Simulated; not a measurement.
**ZnHgO2: how the settings move a single-point run**

Question: which choices in the input matter for ZnHgO2? The cell is built on a prototype (ordering on zincblende) and needn't be the phase found in nature.

Method: reference: DFT, PBE, plane waves, PAW.

## 1. The starting structure

Symmetry: P-4m2, No. 115, tetragonal system. Conventional cell: a = 3.326 Å, b = 3.326 Å, c = 5.193 Å, α = 90.00°, β = 90.00°, γ = 90.00°. Around Zn (site symmetry -4m2) lie 4 O at 1.97 Å. O (site symmetry 2mm) is surrounded by 2 Zn at 1.97 Å and 2 Hg at 2.27 Å. Around Hg (site symmetry -4m2) lie 4 O at 2.27 Å.

As a file:

```cif
data_structure
_symmetry_space_group_name_H-M 'P-4m2'
_symmetry_Int_Tables_number 115
_cell_length_a 3.3264
_cell_length_b 3.3264
_cell_length_c 5.1931
_cell_angle_alpha 90.000
_cell_angle_beta 90.000
_cell_angle_gamma 90.000
_cell_volume 57.46
loop_
_atom_site_label
_atom_site_type_symbol
_atom_site_symmetry_multiplicity
_atom_site_Wyckoff_symbol
_atom_site_fract_x
_atom_site_fract_y
_atom_site_fract_z
_atom_site_occupancy
Zn1 Zn 1 a 0.00000 0.00000 0.00000 1
O1 O 2 g 0.00000 0.50000 0.20343 1
Hg1 Hg 1 c 0.50000 0.50000 0.50000 1
```

## 2. Reference

File input.yaml:

```yaml
crystal:
  lattice:
    - [3.3263897665, 0.0, 0.0]
    - [0.0, 3.3263897665, 0.0]
    - [0.0, 0.0, 5.1930705942]
  atoms:
    - { symbol: Zn, position: [0.0, 0.0, 0.0] }
    - { symbol: O, position: [0.0, 0.5, 0.203431922] }
    - { symbol: Hg, position: [0.5, 0.5, 0.5] }
    - { symbol: O, position: [0.5, 0.0, 0.796568078] }
kpoints:
  mp_grid: { grid: [6, 6, 4] }
hamiltonian:
  xc: pbe
scf:
  occupations: { method: fermi_dirac, width: 0.02 }
  n_extra_bands: 5
output:
  forces: true
  stress: true
  eigenvalues: true
```

Run with:

```sh
> dft run input.yaml --threads 4 --pin off --max-ram 3686MiB --backend cpu --events-out ev --progress --plain --runs-dir out
```

What it wrote (excerpt; [...] marks lines left out):

```text
Warning: RAYON_NUM_THREADS=4 ignored (pool sized by the plan → 4); use --threads N
scf.n_extra_bands = 5 over 22 filled bands (N_el = 44.0): the run solves 27 bands
[...]
Pseudopotentials: kind: paw
Pseudopotential: Zn, paw, valence charge 12, recommended cutoff 420 eV (normal), Zn.paw
Pseudopotential: O, paw, valence charge 6, recommended cutoff 420 eV (normal), O.paw
Pseudopotential: Hg, paw, valence charge 20, recommended cutoff 420 eV (normal), Hg.paw
Functional definition: PBE
[...]
Crystal: 4 atoms, lattice volume = 57.461 Å³
Basis set: ecut = 420 eV, 1137 PW (Γ), exchange–correlation on 48×48×72 points (8 copies of the dense FFT grid, shifted against one another)
Bands: 27, of which v1, the nominal top of the filled ones, is band 22 counted from 1 (21 counted from 0)
Symmetry: 8 space group operations
Space group: P-4m2 (ITA 115), of the structure as read, at distance tolerance 3.9e-5 Å
k-points: 30 of 144 (time reversal used)
[...]
SCF iter   1: F=—  HF=-18265.457364 eV  |F-HF|=—  |Δ(HF+E_count)|=         —  Δρ=1.58e-3  dr2=1.07e-3  ethr=1.77e-3  ⟨swp⟩=6.0  Hψ=3299  notcnv=0
[...]
SCF iter   7: F=-18265.459211 eV  HF=-18265.459211 eV  |F-HF|=1.24e-8  |Δ(HF+E_count)|=   7.54e-8  Δρ=6.08e-6  dr2=1.73e-8  ethr=2.27e-10  ⟨swp⟩=4.5  Hψ=2911  notcnv=0
[...]
SCF converged after 7 iterations
Free energy (F): -18265.459211 eV
[...]
E sigma→0 (E₀):  -18265.458966 eV
Entropy (-TS):   -0.000492 eV (-0.123 meV/atom)
Fermi energy:    9.091269 eV
[...]
--- Forces (eV/Å), atoms counted from 1 ---
  atom   1  Zn     0.00000000     0.00000000     0.00000000
  atom   2  O      0.00000000     0.00000000     0.01747625
  atom   3  Hg     0.00000000     0.00000000     0.00000000
  atom   4  O      0.00000000     0.00000000    -0.01747625
[...]
--- Stress (GPa, compression-positive) ---
        4.816987       0.000000       0.000000
        0.000000       4.816987       0.000000
        0.000000       0.000000       5.053515
  P = ⅓ Tr σ = 4.8958 GPa (48.958 kbar)
--- Band table (eV; the first three rows and the last of 30) ---
  k-point 0: bands = ["-104.0626", "-52.5809", "-52.5809", "-52.5394", "-8.7308", "-8.0524", "2.4892", "2.6234", "3.0347", "3.0347", "4.0269", "4.0269", "4.0524", "4.1742", "4.2452", "4.6516", "5.4070", "6.9715", "6.9715", "8.1454", "8.5850", "9.0881", "9.0881", "14.4169", "15.8268", [...]
[...]
```

Wall time 2.3 s (4 threads of Arm Neoverse N1, shared host); peak memory 0.39 GiB.

## 3. Changing settings: xc lda

input.yaml: that of step 2 with these lines changed.

```diff
@@ -13,3 +13,3 @@
 hamiltonian:
-  xc: pbe
+  xc: lda
 scf:
```

Run with:

```sh
> dft run input.yaml --threads 4 --pin off --max-ram 3686MiB --backend cpu --events-out ev --progress --plain --runs-dir out
```

What it wrote (excerpt; [...] marks lines left out):

```text
Warning: RAYON_NUM_THREADS=4 ignored (pool sized by the plan → 4); use --threads N
scf.n_extra_bands = 5 over 22 filled bands (N_el = 44.0): the run solves 27 bands
[...]
[... 4 set-up lines as earlier in the session ...]
Functional definition: SPW92
[...]
Crystal: 4 atoms, lattice volume = 57.461 Å³
Basis set: ecut = 420 eV, 1137 PW (Γ)
Bands: 27, of which v1, the nominal top of the filled ones, is band 22 counted from 1 (21 counted from 0)
[... 2 set-up lines as earlier in the session ...]
k-points: 30 of 144 (time reversal used)
[...]
SCF iter   1: F=—  HF=-17877.394355 eV  |F-HF|=—  |Δ(HF+E_count)|=         —  Δρ=1.81e-2  dr2=1.73e-1  ethr=1.77e-3  ⟨swp⟩=6.0  Hψ=3312  notcnv=0
[...]
SCF iter   7: F=-17877.352107 eV  HF=-17877.352107 eV  |F-HF|=2.01e-8  |Δ(HF+E_count)|=   1.43e-7  Δρ=1.09e-5  dr2=4.34e-8  ethr=2.27e-10  ⟨swp⟩=7.7  Hψ=3293  notcnv=0
[...]
SCF converged after 7 iterations
Free energy (F): -17877.352107 eV
[...]
E sigma→0 (E₀):  -17877.351863 eV
Entropy (-TS):   -0.000489 eV (-0.122 meV/atom)
Fermi energy:    8.658460 eV
[...]
--- Forces (eV/Å), atoms counted from 1 ---
  atom   1  Zn     0.00000000     0.00000000     0.00000000
  atom   2  O      0.00000000     0.00000000     0.00965692
  atom   3  Hg    -0.00000000     0.00000000     0.00000000
  atom   4  O      0.00000000     0.00000000    -0.00965692
[...]
--- Stress (GPa, compression-positive) ---
       -5.326583       0.000000      -0.000000
        0.000000      -5.326583       0.000000
        0.000000       0.000000      -5.874477
  P = ⅓ Tr σ = -5.5092 GPa (-55.092 kbar)
--- Band table (eV; the first three rows and the last of 30) ---
[... band rows left out ...]
[...]
```

Run time: 2.1 s. Hardware: 4 threads of Arm Neoverse N1, shared host; peak memory 0.38 GiB.

After a change of functional the difference of the totals has no physical meaning; the pressure goes from 4.9 to -5.5 GPa. At this fixed cell a lower pressure means that this functional prefers a smaller volume than the reference.

## 4. Variant: occupations.method methfessel_paxton, occupations.width 0.05

input.yaml: that of step 2 with these lines changed.

```diff
@@ -15,3 +15,3 @@
 scf:
-  occupations: { method: fermi_dirac, width: 0.02 }
+  occupations: { method: methfessel_paxton, width: 0.05 }
   n_extra_bands: 5
```

Run with:

```sh
> dft run input.yaml --threads 4 --pin off --max-ram 3686MiB --backend cpu --events-out ev --progress --plain --runs-dir out
```

What it wrote (excerpt; [...] marks lines left out):

```text
Warning: RAYON_NUM_THREADS=4 ignored (pool sized by the plan → 4); use --threads N
scf.n_extra_bands = 5 over 22 filled bands (N_el = 44.0): the run solves 27 bands
[...]
[... 5 set-up lines as earlier in the session ...]
[...]
Crystal: 4 atoms, lattice volume = 57.461 Å³
Basis set: ecut = 420 eV, 1137 PW (Γ), exchange–correlation on 48×48×72 points (8 copies of the dense FFT grid, shifted against one another)
Bands: 27, of which v1, the nominal top of the filled ones, is band 22 counted from 1 (21 counted from 0)
[... 2 set-up lines as earlier in the session ...]
[...]
Free energy (F): -18265.458966 eV
[...]
E sigma→0 (E₀):  -18265.458957 eV
Entropy (-TS):   -0.000035 eV (-0.009 meV/atom)
Fermi energy:    9.084410 eV
Step filling:    the computed levels leave a gap of 0.0000 eV = 0.0 smearing widths at the electron count; against every level under it full and every level over it empty, smearing changes F+E_penalty+E_count by -0.163 meV and its σ→0 estimate by -0.155 meV
[...]
--- Forces (eV/Å), atoms counted from 1 ---
  atom   1  Zn     0.00000000     0.00000000     0.00000000
  atom   2  O      0.00000000     0.00000000     0.01747811
  atom   3  Hg    -0.00000000     0.00000000     0.00000000
  atom   4  O      0.00000000     0.00000000    -0.01747811
[...]
--- Stress (GPa, compression-positive) ---
        4.816179       0.000000       0.000000
        0.000000       4.816179       0.000000
        0.000000       0.000000       5.052030
  P = ⅓ Tr σ = 4.8948 GPa (48.948 kbar)
--- Band table (eV; the first three rows and the last of 30) ---
[... band rows left out ...]
[...]
```

It took 2.1 s on 4 threads of Arm Neoverse N1, shared host; peak memory 0.39 GiB.

Changing the smearing leaves the energy as it was (0.0 meV/atom).

## 5. Variant: occupations.method gaussian, occupations.width 0.05

input.yaml: that of step 2 with these lines changed.

```diff
@@ -15,3 +15,3 @@
 scf:
-  occupations: { method: fermi_dirac, width: 0.02 }
+  occupations: { method: gaussian, width: 0.05 }
   n_extra_bands: 5
```

Run with:

```sh
> dft run input.yaml --threads 4 --pin off --max-ram 3686MiB --backend cpu --events-out ev --progress --plain --runs-dir out
```

What it wrote (excerpt; [...] marks lines left out):

```text
Warning: RAYON_NUM_THREADS=4 ignored (pool sized by the plan → 4); use --threads N
scf.n_extra_bands = 5 over 22 filled bands (N_el = 44.0): the run solves 27 bands
[...]
[... 5 set-up lines as earlier in the session ...]
[...]
Crystal: 4 atoms, lattice volume = 57.461 Å³
Basis set: ecut = 420 eV, 1137 PW (Γ), exchange–correlation on 48×48×72 points (8 copies of the dense FFT grid, shifted against one another)
Bands: 27, of which v1, the nominal top of the filled ones, is band 22 counted from 1 (21 counted from 0)
[... 2 set-up lines as earlier in the session ...]
[...]
SCF iter   1: F=—  HF=-18265.457444 eV  |F-HF|=—  |Δ(HF+E_count)|=         —  Δρ=1.58e-3  dr2=1.07e-3  ethr=1.77e-3  ⟨swp⟩=6.0  Hψ=3280  notcnv=0
[...]
SCF iter   7: F=-18265.459205 eV  HF=-18265.459205 eV  |F-HF|=1.57e-8  |Δ(HF+E_count)|=   9.60e-8  Δρ=6.14e-6  dr2=1.59e-8  ethr=2.27e-10  ⟨swp⟩=7.0  Hψ=3126  notcnv=0
[...]
SCF converged after 7 iterations
Free energy (F): -18265.459205 eV
[...]
E sigma→0 (E₀):  -18265.458974 eV
Entropy (-TS):   -0.000462 eV (-0.116 meV/atom)
Fermi energy:    9.090624 eV
[...]
--- Forces (eV/Å), atoms counted from 1 ---
  atom   1  Zn    -0.00000000     0.00000000     0.00000000
  atom   2  O      0.00000000     0.00000000     0.01747674
  atom   3  Hg    -0.00000000     0.00000000     0.00000000
  atom   4  O      0.00000000     0.00000000    -0.01747674
[...]
--- Stress (GPa, compression-positive) ---
        4.816870       0.000000      -0.000000
        0.000000       4.816870       0.000000
       -0.000000       0.000000       5.053317
  P = ⅓ Tr σ = 4.8957 GPa (48.957 kbar)
--- Band table (eV; the first three rows and the last of 30) ---
[... band rows left out ...]
[...]
```

Run time: 2.1 s. Hardware: 4 threads of Arm Neoverse N1, shared host; peak memory 0.39 GiB.

Changing the smearing leaves the energy as it was (0.0 meV/atom).

## 6. Changing settings: mixing.ndim 2

input.yaml: that of step 2 with these lines changed.

```diff
@@ -17,2 +17,4 @@
   n_extra_bands: 5
+  mixing: { ndim: 2 }
+  max_iter: 80
 output:
```

Run with:

```sh
> dft run input.yaml --threads 4 --pin off --max-ram 3686MiB --backend cpu --events-out ev --progress --plain --runs-dir out
```

What it wrote (excerpt; [...] marks lines left out):

```text
Warning: RAYON_NUM_THREADS=4 ignored (pool sized by the plan → 4); use --threads N
scf.n_extra_bands = 5 over 22 filled bands (N_el = 44.0): the run solves 27 bands
[...]
[... 5 set-up lines as earlier in the session ...]
[...]
Crystal: 4 atoms, lattice volume = 57.461 Å³
Basis set: ecut = 420 eV, 1137 PW (Γ), exchange–correlation on 48×48×72 points (8 copies of the dense FFT grid, shifted against one another)
Bands: 27, of which v1, the nominal top of the filled ones, is band 22 counted from 1 (21 counted from 0)
[... 2 set-up lines as earlier in the session ...]
[...]
SCF iter   1: F=—  HF=-18265.457364 eV  |F-HF|=—  |Δ(HF+E_count)|=         —  Δρ=1.58e-3  dr2=1.07e-3  ethr=1.77e-3  ⟨swp⟩=6.0  Hψ=3299  notcnv=0
[...]
SCF iter  11: F=-18265.459211 eV  HF=-18265.459212 eV  |F-HF|=6.36e-8  |Δ(HF+E_count)|=   3.21e-9  Δρ=9.53e-6  dr2=2.71e-8  ethr=2.27e-10  ⟨swp⟩=7.0  Hψ=3170  notcnv=0
[...]
SCF converged after 11 iterations
Free energy (F): -18265.459211 eV
[...]
E sigma→0 (E₀):  -18265.458966 eV
Entropy (-TS):   -0.000492 eV (-0.123 meV/atom)
Fermi energy:    9.091196 eV
[...]
--- Forces (eV/Å), atoms counted from 1 ---
  atom   1  Zn     0.00000000     0.00000000     0.00000000
  atom   2  O      0.00000000     0.00000000     0.01748408
  atom   3  Hg    -0.00000000     0.00000000     0.00000000
  atom   4  O      0.00000000     0.00000000    -0.01748408
[...]
--- Stress (GPa, compression-positive) ---
        4.817086       0.000000       0.000000
        0.000000       4.817086       0.000000
        0.000000       0.000000       5.053322
  P = ⅓ Tr σ = 4.8958 GPa (48.958 kbar)
--- Band table (eV; the first three rows and the last of 30) ---
[... band rows left out ...]
[...]
```

Run time: 2.7 s. Hardware: 4 threads of Arm Neoverse N1, shared host; peak memory 0.38 GiB.

With the changed mixing the energy agrees within 0.5 meV/atom. Cost: 11 SCF cycles against 7.

## 7. Changed: occupations.method cold, occupations.width 0.05

input.yaml: that of step 2 with these lines changed.

```diff
@@ -15,3 +15,3 @@
 scf:
-  occupations: { method: fermi_dirac, width: 0.02 }
+  occupations: { method: cold, width: 0.05 }
   n_extra_bands: 5
```

Run with:

```sh
> dft run input.yaml --threads 4 --pin off --max-ram 3686MiB --backend cpu --events-out ev --progress --plain --runs-dir out
```

What it wrote (excerpt; [...] marks lines left out):

```text
Warning: RAYON_NUM_THREADS=4 ignored (pool sized by the plan → 4); use --threads N
scf.n_extra_bands = 5 over 22 filled bands (N_el = 44.0): the run solves 27 bands
[...]
[... 5 set-up lines as earlier in the session ...]
[...]
Crystal: 4 atoms, lattice volume = 57.461 Å³
Basis set: ecut = 420 eV, 1137 PW (Γ), exchange–correlation on 48×48×72 points (8 copies of the dense FFT grid, shifted against one another)
Bands: 27, of which v1, the nominal top of the filled ones, is band 22 counted from 1 (21 counted from 0)
[... 2 set-up lines as earlier in the session ...]
[...]
Free energy (F): -18265.458906 eV
[...]
E sigma→0 (E₀):  -18265.458987 eV
Entropy (-TS):   0.000242 eV (0.060 meV/atom)
Fermi energy:    9.082955 eV
Step filling:    the computed levels leave a gap of 0.0000 eV = 0.0 smearing widths at the electron count; against every level under it full and every level over it empty, smearing changes F+E_penalty+E_count by -0.104 meV and its σ→0 estimate by -0.185 meV
[...]
--- Forces (eV/Å), atoms counted from 1 ---
  atom   1  Zn     0.00000000     0.00000000     0.00000000
  atom   2  O      0.00000000     0.00000000     0.01747968
  atom   3  Hg    -0.00000000     0.00000000     0.00000000
  atom   4  O      0.00000000     0.00000000    -0.01747968
[...]
--- Stress (GPa, compression-positive) ---
        4.815379       0.000000       0.000000
        0.000000       4.815379       0.000000
        0.000000       0.000000       5.050541
  P = ⅓ Tr σ = 4.8938 GPa (48.938 kbar)
--- Band table (eV; the first three rows and the last of 30) ---
[... band rows left out ...]
[...]
```

It took 2.1 s on 4 threads of Arm Neoverse N1, shared host; peak memory 0.39 GiB.

Changing the smearing leaves the energy as it was (0.0 meV/atom).

## 8. Changing settings: occupations.width 0.2

input.yaml: that of step 2 with these lines changed.

```diff
@@ -15,3 +15,3 @@
 scf:
-  occupations: { method: fermi_dirac, width: 0.02 }
+  occupations: { method: fermi_dirac, width: 0.2 }
   n_extra_bands: 5
```

Run with:

```sh
> dft run input.yaml --threads 4 --pin off --max-ram 3686MiB --backend cpu --events-out ev --progress --plain --runs-dir out
```

What it wrote (excerpt; [...] marks lines left out):

```text
Warning: RAYON_NUM_THREADS=4 ignored (pool sized by the plan → 4); use --threads N
scf.n_extra_bands = 5 over 22 filled bands (N_el = 44.0): the run solves 27 bands
[...]
[... 5 set-up lines as earlier in the session ...]
[...]
Crystal: 4 atoms, lattice volume = 57.461 Å³
Basis set: ecut = 420 eV, 1137 PW (Γ), exchange–correlation on 48×48×72 points (8 copies of the dense FFT grid, shifted against one another)
Bands: 27, of which v1, the nominal top of the filled ones, is band 22 counted from 1 (21 counted from 0)
[... 2 set-up lines as earlier in the session ...]
[...]
SCF iter   1: F=—  HF=-18265.475548 eV  |F-HF|=—  |Δ(HF+E_count)|=         —  Δρ=1.62e-3  dr2=9.27e-4  ethr=1.77e-3  ⟨swp⟩=5.1  Hψ=3168  notcnv=0
[...]
SCF iter   6: F=-18265.477373 eV  HF=-18265.477373 eV  |F-HF|=1.13e-7  |Δ(HF+E_count)|=   4.02e-7  Δρ=1.52e-5  dr2=7.55e-8  ethr=2.27e-10  ⟨swp⟩=3.1  Hψ=3407  notcnv=0
[...]
SCF converged after 6 iterations
Free energy (F): -18265.477373 eV
[...]
E sigma→0 (E₀):  -18265.452408 eV
Entropy (-TS):   -0.049931 eV (-12.483 meV/atom)
Fermi energy:    9.446043 eV
[...]
--- Forces (eV/Å), atoms counted from 1 ---
  atom   1  Zn    -0.00000000     0.00000000     0.00000000
  atom   2  O      0.00000000     0.00000000     0.01024745
  atom   3  Hg    -0.00000000     0.00000000     0.00000000
  atom   4  O      0.00000000     0.00000000    -0.01024745
[...]
--- Stress (GPa, compression-positive) ---
        4.850677       0.000000      -0.000000
        0.000000       4.850677       0.000000
        0.000000       0.000000       5.119987
  P = ⅓ Tr σ = 4.9404 GPa (49.404 kbar)
--- Band table (eV; the first three rows and the last of 30) ---
[... band rows left out ...]
[...]
```

Wall time 2 s (4 threads of Arm Neoverse N1, shared host); peak memory 0.38 GiB.

Changing the smearing moves the energy by +1.6 meV/atom (σ→0 values). Cost: 6 SCF cycles against 7.

## 9. Side by side

```
                                                            run     ending        energy change  pressure (GPa)  gap (eV)  force (eV/Å)  cycles   time
                                                      reference  converged                    0             4.9      0.00          0.02       7  2.3 s
                                                      1: xc lda  converged       not comparable            -5.5      0.00          0.01       7  2.1 s
2: occupations.method methfessel_paxton, occupations.width 0.05  converged   0.0 meV/atom (σ→0)             4.9      0.00          0.02       7  2.1 s
         3: occupations.method gaussian, occupations.width 0.05  converged   0.0 meV/atom (σ→0)             4.9      0.00          0.02       7  2.1 s
                                               4: mixing.ndim 2  converged         0.0 meV/atom             4.9      0.00          0.02      11  2.7 s
             5: occupations.method cold, occupations.width 0.05  converged   0.0 meV/atom (σ→0)             4.9      0.00          0.02       7  2.1 s
                                       6: occupations.width 0.2  converged  +1.6 meV/atom (σ→0)             4.9      0.00          0.01       6    2 s
```

Residual by cycle in the longest SCF loop of each run; runs are numbered as in the table. The quantity is the density residual dr2, in eV.

```
cycle  reference    run 1    run 2    run 3    run 4    run 5   run 6
    1    0.00107    0.173  0.00107  0.00107  0.00107  0.00107  9.3e-4
    2     1.5e-4    0.114   1.5e-4   1.5e-4   4.1e-4   1.5e-4  1.7e-4
    3     4.9e-5  0.00135   5.1e-5   5.1e-5   1.3e-4   5.1e-5  9.3e-5
    4     5.6e-6   1.5e-4   6.2e-6   6.2e-6   5.3e-5   6.2e-6  8.3e-6
    5     5.7e-7   3.3e-6   7.4e-7   7.4e-7   2.0e-5   7.4e-7  7.2e-7
    6     1.3e-7   5.6e-7   1.3e-7   1.3e-7   7.2e-6   1.3e-7  7.5e-8
    7     1.7e-8   4.3e-8   1.6e-8   1.6e-8   4.4e-6   1.6e-8       -
    8          -        -        -        -   1.5e-6        -       -
    9          -        -        -        -   6.0e-7        -       -
   10          -        -        -        -   1.1e-7        -       -
   11          -        -        -        -   2.7e-8        -       -
```

What this shows: The pressure spans -5.5 to 4.9 GPa over the reference and the converged variants. Semilocal functionals close small gaps, so the missing gap need not be the real solid's.
